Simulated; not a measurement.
A first try at a rigid scan of one bond length of BClH₂OS, SMILES OB(S)Cl, using the Python package of the program (0.2.0).

Script `bclh2os.py`:
```python
'''Stretching a bond of BClH2OS, the rest held rigid.'''

import logging
import sys

import dft as az
import numpy as np

logging.basicConfig(stream=sys.stdout, format='%(levelname)s:%(name)s:%(message)s')
logger = logging.getLogger('calc')
logger.setLevel(logging.INFO)

BASIS_SET = 'cc-pVDZ'
FUNCTIONAL = 'pbe'
DISPERSION = 'd4'
NET_CHARGE = 0.5

bclh2os = (
    az.Crystal.molecule()
    .atom('O', (0.4832, 0.5124, -1.2924))
    .atom('B', (-0.1268, -0.3651, -0.3179))
    .atom('S', (0.8629, -0.8624, 1.1694))
    .atom('Cl', (-1.7496, -1.0255, -0.5457))
    .atom('H', (0.1749, 1.4497, -1.0007))
    .atom('H', (0.3974, 0.2269, 1.9412))
)

symbols = [site.symbol for site in bclh2os.cartesian_sites]
start = np.array([site.position_ang for site in bclh2os.cartesian_sites])
axis = (start[0] - start[1]) / np.linalg.norm(start[0] - start[1])
moving = [0, 4]
lengths, energies = [1.23, 1.33, 1.45, 1.59, 1.81, 2.17, 2.6, 3.18], []
for length in lengths:
    xyz = start.copy()
    xyz[moving] += (length - np.linalg.norm(start[0] - start[1])) * axis
    point = az.Crystal.molecule()
    for symbol, place in zip(symbols, xyz):
        point = point.atom(symbol, place.tolist())
    job = point.calculation()
    job = job.basis(gaussian=BASIS_SET)
    job = job.functional(FUNCTIONAL, dispersion=DISPERSION)
    job = job.charge(NET_CHARGE)
    data = job.run(threads=1).report
    energies.append(data['free_energy_ev'])
    logger.info(f'r = {length:6.3f} A  E = {energies[-1]:.5f} eV  <S^2> = {abs(data["mean_field"]["state"]["spin_squared"]):.3f}')

print('energy above the lowest point (eV):', [round(e - min(energies), 3) for e in energies])
```

```console
$ python bclh2os.py
Traceback (most recent call last):
  File "bclh2os.py", line 43, in <module>
    data = job.run(threads=1).report
           ~~~~~~~^^^^^^^^^^^
  ...
dft.RefusalError: invalid value for `total_charge`: a molecule in open space takes a whole number
```
(Library frames cut from the traceback.)

Why does it end like this?

The fault: a molecule's charge must be whole. The change:

`bclh2os.py`
```python
'''Stretching a bond of BClH2OS, the rest held rigid.'''

import logging
import sys

import dft as az
import numpy as np

logging.basicConfig(stream=sys.stdout, format='%(levelname)s:%(name)s:%(message)s')
logger = logging.getLogger('calc')
logger.setLevel(logging.INFO)

BASIS_SET = 'cc-pVDZ'
FUNCTIONAL = 'pbe'
DISPERSION = 'd4'

bclh2os = (
    az.Crystal.molecule()
    .atom('O', (0.4832, 0.5124, -1.2924))
    .atom('B', (-0.1268, -0.3651, -0.3179))
    .atom('S', (0.8629, -0.8624, 1.1694))
    .atom('Cl', (-1.7496, -1.0255, -0.5457))
    .atom('H', (0.1749, 1.4497, -1.0007))
    .atom('H', (0.3974, 0.2269, 1.9412))
)

symbols = [site.symbol for site in bclh2os.cartesian_sites]
start = np.array([site.position_ang for site in bclh2os.cartesian_sites])
axis = (start[0] - start[1]) / np.linalg.norm(start[0] - start[1])
moving = [0, 4]
lengths, energies = [1.23, 1.33, 1.45, 1.59, 1.81, 2.17, 2.6, 3.18], []
for length in lengths:
    xyz = start.copy()
    xyz[moving] += (length - np.linalg.norm(start[0] - start[1])) * axis
    point = az.Crystal.molecule()
    for symbol, place in zip(symbols, xyz):
        point = point.atom(symbol, place.tolist())
    job = point.calculation()
    job = job.basis(gaussian=BASIS_SET)
    job = job.functional(FUNCTIONAL, dispersion=DISPERSION)
    data = job.run(threads=1).report
    energies.append(data['free_energy_ev'])
    logger.info(f'r = {length:6.3f} A  E = {energies[-1]:.5f} eV  <S^2> = {abs(data["mean_field"]["state"]["spin_squared"]):.3f}')

print('energy above the lowest point (eV):', [round(e - min(energies), 3) for e in energies])
```

With that change:

```console
$ python bclh2os.py
INFO:calc:r =  1.230 A  E = -26103.04650 eV  <S^2> = 0.000
INFO:calc:r =  1.330 A  E = -26103.58080 eV  <S^2> = 0.000
INFO:calc:r =  1.450 A  E = -26103.57097 eV  <S^2> = 0.000
INFO:calc:r =  1.590 A  E = -26103.11679 eV  <S^2> = 0.000
INFO:calc:r =  1.810 A  E = -26102.08339 eV  <S^2> = 0.000
INFO:calc:r =  2.170 A  E = -26100.43244 eV  <S^2> = 0.000
INFO:calc:r =  2.600 A  E = -26098.98122 eV  <S^2> = 0.000
INFO:calc:r =  3.180 A  E = -26097.81177 eV  <S^2> = 0.000
energy above the lowest point (eV): [0.534, 0.0, 0.01, 0.464, 1.497, 3.148, 4.6, 5.769]
```

Notes:
- Total energies depend on the basis set; only differences at equal settings carry meaning.
- The rest of the molecule is held rigid at a force-field or estimated start geometry, and the basis set is modest; single-reference methods fail as a bond breaks.
- The orbitals are restricted, so S² is zero by construction.
- Toward dissociation an unrestricted state can lie under the restricted one, by tenths of an eV for polar bonds under a functional and by 1 to 2 eV or more for others.
- Wall time of the script: 12 s on 1 thread of Arm Neoverse V2, with other jobs on the host, peak memory 0.19 GiB.
